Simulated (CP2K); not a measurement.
**PM6 run of C4H8Si (SMILES CC1C=C1[SiH3])**

What is the vertical singlet–triplet gap of C4H8Si at PM6? 

The results are computed with CP2K 2026.2.

3 further runs of the same task are left out: 1 that didn't finish, 2 set aside as unsound or not needed.

### 1 The system as given

C4H8Si: 13 atoms, total charge 0, spin state singlet. SMILES: `CC1C=C1[SiH3]`. The coordinates come from a GFN2-xTB relaxation.

Bond lengths: C1–C2 1.512 Å, C2–C3 1.486 Å, C2–C4 1.519 Å, C3–C4 1.309 Å, C4–Si5 1.855 Å, C1–H6 1.090 Å, C1–H7 1.088 Å, C1–H8 1.089 Å, C2–H9 1.089 Å, C3–H10 1.063 Å, Si5–H11 1.466 Å, Si5–H12 1.464 Å, Si5–H13 1.465 Å. Some angles: C1–C2–C3 121.1°, C1–C2–C4 120.3°, C3–C2–C4 51.6°, C2–C3–C4 65.5°, C2–C4–C3 62.9°, C2–C4–Si5 144.4°, C3–C4–Si5 152.6°, C1–C2–H9 113.4°, C3–C2–H9 118.8°, C4–C2–H9 118.3°.

### 2 Energy and gradient at PM6

molecule.xyz reads:

```xyz
13

C     -1.378610     1.111690     0.753160
C      0.045870     0.621600     0.888450
C      1.098240     1.045290    -0.070920
C      0.687210    -0.188110    -0.225120
Si     0.680830    -1.826130    -1.096240
H     -1.523680     2.035900     1.312030
H     -1.616760     1.297830    -0.292200
H     -2.075650     0.369100     1.139340
H      0.331340     0.402660     1.916510
H      1.723010     1.849650    -0.375990
H      0.248770    -1.620210    -2.481430
H     -0.254840    -2.713590    -0.402720
H      2.034290    -2.385680    -1.064880
```

calc.inp reads:

```
&GLOBAL
  PROJECT_NAME calc
  RUN_TYPE ENERGY_FORCE
  PRINT_LEVEL MEDIUM
&END GLOBAL

&FORCE_EVAL
  METHOD QUICKSTEP
  &DFT
    &QS
      METHOD PM6
      EPS_DEFAULT 1.0E-10
      &SE
        &COULOMB
          CUTOFF [angstrom] 50
          RC_RANGE [angstrom] 0
        &END COULOMB
        &EXCHANGE
          CUTOFF [angstrom] 50
          RC_RANGE [angstrom] 0
        &END EXCHANGE
      &END SE
    &END QS
    &POISSON
      PERIODIC NONE
      POISSON_SOLVER ANALYTIC
    &END POISSON
    &SCF
      SCF_GUESS ATOMIC
      EPS_SCF 1.0E-06
      MAX_SCF 80
      ADDED_MOS 2
      &DIAGONALIZATION
        ALGORITHM STANDARD
      &END DIAGONALIZATION
      &MIXING
        METHOD DIRECT_P_MIXING
        ALPHA 0.4
      &END MIXING
    &END SCF
    &PRINT
      &MOMENTS
        PERIODIC F
        REFERENCE COM
        MAX_MOMENT 1
      &END MOMENTS
      &MO ON
        ENERGIES T
        OCCUPATION_NUMBERS T
        NDIGITS 6
        &EACH
          QS_SCF 0
        &END EACH
        ADD_LAST NUMERIC
      &END MO
      &HIRSHFELD OFF
      &END HIRSHFELD
    &END PRINT
  &END DFT
  &SUBSYS
    &CELL
      ABC 20.1 20.7 20.4
      PERIODIC NONE
    &END CELL
    &TOPOLOGY
      COORD_FILE_NAME molecule.xyz
      COORD_FILE_FORMAT XYZ
      &CENTER_COORDINATES
      &END CENTER_COORDINATES
    &END TOPOLOGY
  &END SUBSYS
  &PRINT
    &FORCES ON
    &END FORCES
  &END PRINT
&END FORCE_EVAL
```

Run with:

```bash
$ OMP_NUM_THREADS=1 cp2k.psmp -i calc.inp -o calc.out
```

What it wrote:

```text
CP2K| version string:                                       CP2K version 2026.2
[...]
 GLOBAL| Method name                                                        CP2K
[...]
 GLOBAL| Run type                                                   ENERGY_FORCE
[...]
                             - Atoms:                                         13
[...]
                             - Spherical basis functions:                     33
[...]
 Number of electrons:                                                         28
[...]
     1 P_Mix/Diag. 0.40E+00    0.0     0.81236063       -16.5365363005 -1.65E+01
[...]
    16 DIIS/Diag.  0.39E-06    0.0     0.00000094       -24.6092699208 -5.23E-11
  *** SCF run converged in    16 steps ***
  Core-core repulsion energy [eV]:                           1932.49235541525104
  Core Hamiltonian energy [eV]:                             -1045.10438254511769
  Two-electron integral energy [eV]:                        -3114.08052622927562
  Electronic energy [eV]:                                   -2602.14464565975504
  Total energy [eV]:                                         -669.65229024450423
  Atomic reference energy [eV]:                               671.62730217204171
  Heat of formation [kcal/mol]:                                45.54486063205866
[...]
 SE_DIPOLE| Moment [Debye]          0.12127093      -0.34208841       0.02108599
 SE_DIPOLE| Derivative [a.u.]       0.00000000       0.00000000       0.00000000
 ENERGY| Total FORCE_EVAL ( QS ) energy [hartree]            -24.609269920801758
 FORCES| Atomic forces [hartree/bohr]
 FORCES|   Atom     x               y               z               |f|
 FORCES|      1  8.63918057E-03 -2.22980658E-03  1.00932029E-03   8.97920964E-03
 FORCES|      2 -1.04029308E-02  1.60291238E-03  9.36071458E-03   1.40859247E-02
 FORCES|      3  1.79894576E-02  2.33213260E-02 -8.82082010E-03   3.07459216E-02
 FORCES|      4 -1.69359358E-03 -3.06524308E-02 -1.42585816E-02   3.38488836E-02
 FORCES|      5 -1.05537694E-03  1.77761841E-02  1.03513279E-02   2.05974885E-02
 FORCES|      6 -1.12690830E-03  3.15438301E-03  1.21490238E-03   3.56315061E-03
 FORCES|      7 -4.25131911E-03  1.71052868E-03 -3.82396483E-03   5.96844449E-03
 FORCES|      8 -3.28386808E-03 -2.33585274E-03  7.07468984E-04   4.09151683E-03
 FORCES|      9 -3.71553157E-04 -7.55737466E-04  5.00613223E-03   5.07647030E-03
 FORCES|     10 -4.76814786E-03 -4.06457357E-03  3.08851201E-03   6.98533455E-03
 FORCES|     11 -1.24593571E-03 -1.62492214E-04 -5.09096717E-03   5.24373019E-03
 FORCES|     12 -3.06618166E-03 -4.66206245E-03  1.62201971E-03   5.81095898E-03
 FORCES|     13  4.63717704E-03 -2.70237837E-03 -3.66064345E-04   5.37961549E-03
[...]
```

Wall time 0.31 s (1 thread of Arm Neoverse V1, shared host).

### 3 The triplet, same level

molecule.xyz is that of step 2.

job.inp reads:

```
&FORCE_EVAL
  METHOD Quickstep
  &DFT
    MULTIPLICITY 3
    SPIN_POLARIZED T
    # Quickstep
    &QS
      METHOD PM6
      EPS_DEFAULT 1.0E-10
      &SE
        &COULOMB
          CUTOFF [angstrom] 50
          RC_RANGE [angstrom] 0
        &END COULOMB
        &EXCHANGE
          CUTOFF [angstrom] 50
          RC_RANGE [angstrom] 0
        &END EXCHANGE
      &END SE
    &END QS
    # cluster boundary conditions
    &POISSON
      PERIODIC NONE
      POISSON_SOLVER ANALYTIC
    &END POISSON
    &SCF
      SCF_GUESS ATOMIC
      EPS_SCF 1.0E-06
      MAX_SCF 30
      &OT
        MINIMIZER DIIS
        PRECONDITIONER FULL_ALL
      &END OT
      &OUTER_SCF
        EPS_SCF 1.0E-06
        MAX_SCF 10
      &END OUTER_SCF
    &END SCF
    &PRINT
      &MOMENTS
        PERIODIC F
        REFERENCE COM
        MAX_MOMENT 1
      &END MOMENTS
      &MO_CUBES
        NLUMO 1
        NHOMO -1
        WRITE_CUBE F
      &END MO_CUBES
      &HIRSHFELD OFF
      &END HIRSHFELD
    &END PRINT
  &END DFT
  # atoms, cell and kinds
  &SUBSYS
    &CELL
      ABC 20.1 20.7 20.4
      PERIODIC NONE
    &END CELL
    &TOPOLOGY
      COORD_FILE_NAME molecule.xyz
      COORD_FILE_FORMAT XYZ
      &CENTER_COORDINATES
      &END CENTER_COORDINATES
    &END TOPOLOGY
  &END SUBSYS
  # extra output
  &PRINT
    &FORCES ON
    &END FORCES
  &END PRINT
&END FORCE_EVAL

&GLOBAL
  PROJECT job
  RUN_TYPE ENERGY_FORCE
  PRINT_LEVEL MEDIUM
&END GLOBAL
```

Run with:

```bash
$ OMP_NUM_THREADS=1 cp2k.psmp -i job.inp > job.out 2>&1
```

What it wrote (excerpt; [...] marks lines left out):

```text
CP2K| version string:                                       CP2K version 2026.2
[...]
 GLOBAL| Method name                                                        CP2K
[...]
 GLOBAL| Run type                                                   ENERGY_FORCE
[...]
                             - Atoms:                                         13
[...]
                             - Spherical basis functions:                     33
[...]
 Number of electrons:                                                         15
[...]
     1 OT DIIS     0.15E+00    0.0     0.14844850       -18.4384182115 -1.84E+01
[...]
    17 OT DIIS     0.15E+00    0.0     0.00000093       -24.5305724909 -3.60E-10
  *** SCF run converged in    17 steps ***
  Core-core repulsion energy [eV]:                           1932.49235541525104
  Core Hamiltonian energy [eV]:                             -1042.96617477608993
  Two-electron integral energy [eV]:                        -3114.07400982007402
  Electronic energy [eV]:                                   -2600.00317968612717
  Total energy [eV]:                                         -667.51082427087567
  Atomic reference energy [eV]:                               671.62730217204171
  Heat of formation [kcal/mol]:                                94.92824305994033
[...]
 SE_DIPOLE| Moment [Debye]          0.60532319      -0.32923215      -0.41351420
 SE_DIPOLE| Derivative [a.u.]       0.00000000       0.00000000       0.00000000
 *** WARNING in qs_scf_post_se.F:140 :: Printing of MO cube files not ***
 *** implemented for Semi-Empirical method.                           ***
 ENERGY| Total FORCE_EVAL ( QS ) energy [hartree]            -24.530572491214208
[...]
```

It took 1.1 s on 1 thread of Arm Neoverse V1, shared host.

### 4 What came out

Level: PM6.

| quantity | value |
| --- | --- |
| singlet: total energy | -24.60927 Eh |
| singlet: dipole moment | 0.36 D |
| singlet: HOMO energy | -9.96 eV |
| singlet: LUMO energy | 0.29 eV |
| singlet: HOMO–LUMO gap | 10.26 eV |
| singlet: heat of formation at this unrelaxed shape | 45.5 kcal/mol |
| singlet: largest force on an atom | 1.741 eV/Å |
| triplet: total energy | -24.53057 Eh |
| triplet: dipole moment | 0.80 D |
| triplet: heat of formation at this unrelaxed shape | 94.9 kcal/mol |
| triplet: largest force on an atom | 9.341 eV/Å |
| vertical energy of the triplet above the singlet | 2.141 eV |

In words: At this shape the triplet lies 2.14 eV (49 kcal/mol) above the singlet. The largest force (singlet) is 1.74 eV/Å: the shape isn't a stationary point for this species at this level.
